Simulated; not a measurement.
# C4H6Se: ladder of methods at one geometry

The task is a ladder of methods at one geometry, for C4H6Se. SMILES: C1=C[Se]CC1.

Program: an electronic-structure code, driven from Python. The levels of theory stand in the script. These are calculated values, not measurements.

## (1) Starting point

Bond lengths: C1–C2 1.272 Å, C2–Se3 1.899 Å, Se3–C4 1.845 Å, C1–C5 1.501 Å, C4–C5 1.535 Å, C1–H6 1.148 Å, C2–H7 1.110 Å, C4–H8 1.113 Å, C4–H9 1.191 Å, C5–H10 1.073 Å, C5–H11 1.122 Å. Angles (14 of 19 angles, heavy atoms first): C1–C2–Se3 113.0°, C2–C1–C5 120.0°, C2–Se3–C4 85.7°, Se3–C4–C5 111.6°, C1–C5–C4 103.3°, C1–C2–H7 123.9°, Se3–C2–H7 123.0°, C2–C1–H6 121.8°, C5–C1–H6 118.1°, Se3–C4–H8 112.3°, Se3–C4–H9 108.8°, C5–C4–H8 108.7°, C5–C4–H9 108.5°, C1–C5–H10 108.5°.

The script holds or builds the structure itself.

## (2) Script

The input, methods_c4h6se.py:

```python
"""One geometry of C4H6Se, method by method."""

from pathlib import Path

import dft as az
import numpy as np


def main() -> None:
    geometry_ang = [
        ("C", [0.3725, 0.9572, -0.4376]),
        ("C", [1.3022, 0.7747, 0.4118]),
        ("Se", [1.2328, -0.9357, 1.2328]),
        ("C", [-0.4704, -1.0475, 0.533]),
        ("C", [-0.646, -0.1187, -0.6765]),
        ("H", [0.2511, 1.9519, -0.9987]),
        ("H", [2.0777, 1.5317, 0.6542]),
        ("H", [-0.7347, -2.0848, 0.2276]),
        ("H", [-1.2513, -0.7263, 1.3725]),
        ("H", [-0.3785, -0.6488, -1.5697]),
        ("H", [-1.6902, 0.2894, -0.7288]),
    ]
    system = az.Crystal.molecule()
    for symbol, xyz in geometry_ang:
        system = system.atom(symbol, xyz)

    job = system.calculation().basis(gaussian="def2-SVP")

    print("functional    E (Ha)        dipole (D)   HOMO (eV)  LUMO (eV)")
    for name in ["hf", "pbe", "cam_b3lyp", "revpbe"]:
        r = job.functional(name).forces().orbitals().run(threads=1, runs_dir="runs").report
        lines = Path(r["orbitals_path"]).read_text().splitlines()
        field_of = lambda key: [line.split("=")[1].strip() for line in lines if line.startswith(key)]
        orbitals = [(27.211386 * float(e), s, float(n)) for e, s, n in zip(field_of("Ene="), field_of("Spin="), field_of("Occup="))]
        homo = max(e for e, _, n in orbitals if n > 0.5)
        lumo = min(e for e, _, n in orbitals if n < 0.5)
        dipole = 4.803205 * np.linalg.norm(r["charge_distribution"]["dipole_moment_e_ang"])
        print(f"{name:10s} {r['free_energy_ev'] / 27.211386246:14.6f} {dipole:9.3f} {homo:11.3f} {lumo:10.3f}")


if __name__ == "__main__":
    main()
```

## (3) The input behind the calls

The package turns the script's settings into the engine's input (first run):

```yaml
crystal:
  periodic: [false, false, false]
  atoms:
    - { symbol: C, position_ang: [0.3725, 0.9572, -0.4376] }
    - { symbol: C, position_ang: [1.3022, 0.7747, 0.4118] }
    - { symbol: Se, position_ang: [1.2328, -0.9357, 1.2328] }
    - { symbol: C, position_ang: [-0.4704, -1.0475, 0.533] }
    - { symbol: C, position_ang: [-0.646, -0.1187, -0.6765] }
    - { symbol: H, position_ang: [0.2511, 1.9519, -0.9987] }
    - { symbol: H, position_ang: [2.0777, 1.5317, 0.6542] }
    - { symbol: H, position_ang: [-0.7347, -2.0848, 0.2276] }
    - { symbol: H, position_ang: [-1.2513, -0.7263, 1.3725] }
    - { symbol: H, position_ang: [-0.3785, -0.6488, -1.5697] }
    - { symbol: H, position_ang: [-1.6902, 0.2894, -0.7288] }
basis:
  gaussian:
    orbitals: def2-SVP
hamiltonian:
  xc: hf
output:
  orbitals: {}
  forces: true
```

## (4) The run

Run with:

```bash
> python methods_c4h6se.py
```

The log of the run:

```text
functional    E (Ha)        dipole (D)   HOMO (eV)  LUMO (eV)
hf           -2554.345542     1.686      -8.049      4.337
pbe          -2556.565025     1.397      -4.537     -0.353
cam_b3lyp    -2557.161295     1.454      -6.854      1.839
revpbe       -2556.893924     1.390      -4.509     -0.289
```

Run time: 18 s. Hardware: 1 thread of Arm Neoverse V2, shared host; peak memory 0.39 GiB.

## (5) Inputs of later runs

The engine's inputs for the other runs:

Run 2, against run 1:

```diff
@@ -19 +19 @@
-  xc: hf
+  xc: pbe
```

Run 3, against run 1:

```diff
@@ -19 +19 @@
-  xc: hf
+  xc: cam_b3lyp
```

Run 4, against run 1:

```diff
@@ -19 +19 @@
-  xc: hf
+  xc: revpbe
```

## (6) What each run gave

The 4 runs, in the order started:

```
run  functional  energy (eV)  SCF cycles  CPU time (s)
  1          hf  -69507.2831          11           2.8
  2         pbe  -69567.6784          19             4
  3   cam_b3lyp  -69583.9037          18           6.5
  4      revpbe  -69576.6282          19             4
```

Totals under unlike functionals or potentials can't be compared directly.

The fields below are those of run 1.

## (7) Orbitals and fields

The fields below are evaluated on a grid from the run's orbitals.

Frontier orbitals at Hartree-Fock/def2-SVP, with the share of their density that lies nearest to each atom:

```csv
orbital,energy (eV),lies on
HOMO,-8.05,Se3 63 %; C1 13 %; C2 8 %
LUMO,4.34,"Se3 37 %; H8, H9 about 12 % each; C2, C4 about 8 % each"
```

ELF in a plane through or near 6 of the atoms.

Ten even steps from ' ' (0.00) to '@' (1.00):
```
                                                        
                      ..::----::..                      
                    ::++##%%%%##++::                    
                    --##%%@@@@%%##--                    
                    --##**++++####--                    
          ::::..    --++::====--++::                    
      ..**@@@@@@**++****----::==**==::::::..            
      --%%@@@@@@@@##++%%**--==%%%%==**####**::          
      --%%@@@@@@@@--==++==..==**--++%%@@@@%%==          
        ==%%@@%%++==++##==  ::**==::##%%%%##--          
                ::++==----##**##%%##::::::..            
              ..**##--::**@@====--==..                  
            ==%%@@@@@@****##====****::                  
          ..%%@@@@@@@@++::::++%%%%##--..                
            **@@@@@@%%..    ::**##**--..                
            ..--####==        ::--::                    
                                                        
                                                        
                                                        
                                                        
```
The map spans 10.2 Å across and 9.1 Å up, centred on the molecule. Atoms in the plane (x, y in Å): C1 (-1.0, -0.5), C2 (-1.4, 0.7), C4 (1.1, 0.6), C5 (0.5, -0.8), H6 (-1.7, -1.4), H7 (-2.5, 0.9).

On the surface of density 0.002 e/bohr³ the electrostatic potential runs from -1.06 V near Se3 to 0.92 V near H7.

## (8) What came out

| quantity | value |
| --- | --- |
| runs compared | 4 |
| HOMO-LUMO gap of the mean field (Hartree-Fock/def2-SVP) | 12.39 eV |

**Reading.** All 4 runs converged, in 11 to 19 cycles. What to keep in mind:
- The geometry is a force-field or estimated start, not a minimum of this method, and the basis set is short of its limit. A lower total doesn't mark the better method: functionals have no common bound, and MP2 and coupled cluster aren't variational.
- Levels such as HOMO and LUMO are orbital energies: with these approximate functionals they aren't the ionisation energy and electron affinity, and their gap isn't the fundamental gap.
